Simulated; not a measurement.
# AlClHN + H2: a complex and its separated parts

Aim: how far the complex at one end of a reaction step lies below its separated, relaxed parts, level by level.

Program: an electronic-structure code, Gaussian basis. Level of theory: PBE0-D4/def2-TZVP structures, single points in def2-TZVPP, no counterpoise correction. These are calculated values, not measurements.

Levels: SPW92, PBE-D4, BLYP-D4, r2SCAN-D4, B97M-V, PBE0-D4, B3LYP-D4, r2SCAN0-D4, BHLYP-D4, CAM-B3LYP-D4, wB97X-V, wB97M-V, B2PLYP, PBE-QIDH, RPA on PBE, Hartree-Fock, MP2, CCSD, CCSD(T).

Cores are frozen in the correlated methods. B3LYP uses VWN-RPA correlation. B2PLYP carries no dispersion term here.

41 further runs of the same task are left out: 1 that didn't finish, 40 set aside as unsound or not needed.

## 1. The starting structure

The complex: 6 atoms, charge 0, spin multiplicity 1.

Atoms are counted from 1 here; the program's logs count them from 0.

Bond lengths: Al1–N3 1.669 Å, Al1–Cl5 2.079 Å, H2–H4 0.773 Å, N3–H6 1.010 Å. Angles: N3–Al1–Cl5 177.9°, Al1–N3–H6 128.2°.

Coordinates:

```xyz
6

Al   -0.1346    0.4263    0.4811
H     1.5320   -0.4373   -0.4674
N    -1.2323   -0.3957   -0.4697
H     0.9002   -0.7250   -0.8065
Cl    1.1758    1.4832    1.7015
H    -2.2413   -0.3514   -0.4391
```

Its parts: AlClHN holds atoms 1, 3, 5, 6; H2 holds atoms 2, 4. Each part counts its atoms afresh in its own runs.

## 2. Relaxing AlClHN alone

Contents of relax-a/in.yaml:

```yaml
crystal:
  periodic: [false, false, false]
  atoms:
    - {symbol: Al, position_ang: [-0.134567, 0.426331, 0.481145]}
    - {symbol: N, position_ang: [-1.232275, -0.395697, -0.469650]}
    - {symbol: Cl, position_ang: [1.175825, 1.483197, 1.701509]}
    - {symbol: H, position_ang: [-2.241287, -0.351445, -0.439140]}
basis:
  gaussian: {orbitals: def2-TZVP}
hamiltonian: {xc: pbe0, dispersion: d4}
relax: {f_tol: 0.005, max_steps: 200}
```

Command:

```bash
> dft run in.yaml --threads 2 --pin off --events-out ev --progress --plain --max-ram 4352MiB
```

Further steps of the session: Relaxing H2 alone; SPW92/def2-TZVPP; PBE-D4/def2-TZVPP; BLYP-D4/def2-TZVPP; r2SCAN-D4/def2-TZVPP; B97M-V/def2-TZVPP; PBE0-D4/def2-TZVPP; B3LYP-D4/def2-TZVPP; r2SCAN0-D4/def2-TZVPP; BHLYP-D4/def2-TZVPP; CAM-B3LYP-D4/def2-TZVPP; wB97X-V/def2-TZVPP; wB97M-V/def2-TZVPP; B2PLYP/def2-TZVPP; PBE-QIDH/def2-TZVPP; RPA on PBE/def2-TZVPP; CCSD(T)/def2-TZVPP; Vibrations of AlClHN; Vibrations of H2.

**Question.** What will these runs give? Wanted: complex less parts, CCSD(T)/def2-TZVPP; with zero-point energy; largest T1 diagnostic.

As calculated:

| quantity | value |
| --- | --- |
| complex less parts, CCSD(T)/def2-TZVPP | -7.2 kJ/mol |
| with zero-point energy | +7.7 kJ/mol |
| largest T1 diagnostic | 0.021 |

In words: At CCSD(T) the complex lies 7.2 kJ/mol below its parts. The functionals run from BLYP-D4, off by -0.1 kJ/mol, to SPW92, off by -31.8 kJ/mol, against CCSD(T). Mean unsigned error by rung: LDA 31.8, GGA 5.5, meta-GGA 6.9, hybrid 8.3, range-separated hybrid 7.5, double hybrid 4.5 kJ/mol. PBE-D4 gives a relative energy 10.9 kJ/mol too low, an error of 150 % of the reference. No counterpoise was applied, and triple zeta lacks some correlation, so the CCSD(T) reference has a basis error of its own, and close matches with it are partly luck. The restricted Hartree–Fock reference is unstable towards an unrestricted one at one or more of these structures.

Cost: 98 of the runs behind this (inputs of 2 to 6 atoms) took 0.1 to 40 s of wall time each (median 2.1 s), on 2 threads (processor not recorded). Of these: BLYP-D4/def2-TZVPP (5 runs, 2 to 6 atoms), 0.1 to 1.4 s each; BHLYP-D4/def2-TZVPP (5 runs, 2 to 6 atoms), 0.1 to 1.8 s each; r2SCAN-D4/def2-TZVPP (5 runs, 2 to 6 atoms), 0.3 to 2.9 s each; wB97X-V/def2-TZVPP (5 runs, 2 to 6 atoms), 0.2 to 5 s each; PBE0-D4/def2-TZVP relaxation (2 runs, 2 to 4 atoms), 0.15 to 12 s each; PBE0-D4/def2-TZVP vibrational analysis (5 runs, 2 to 6 atoms), 0.2 to 40 s each. This isn't a like-for-like benchmark. The program was a development build.
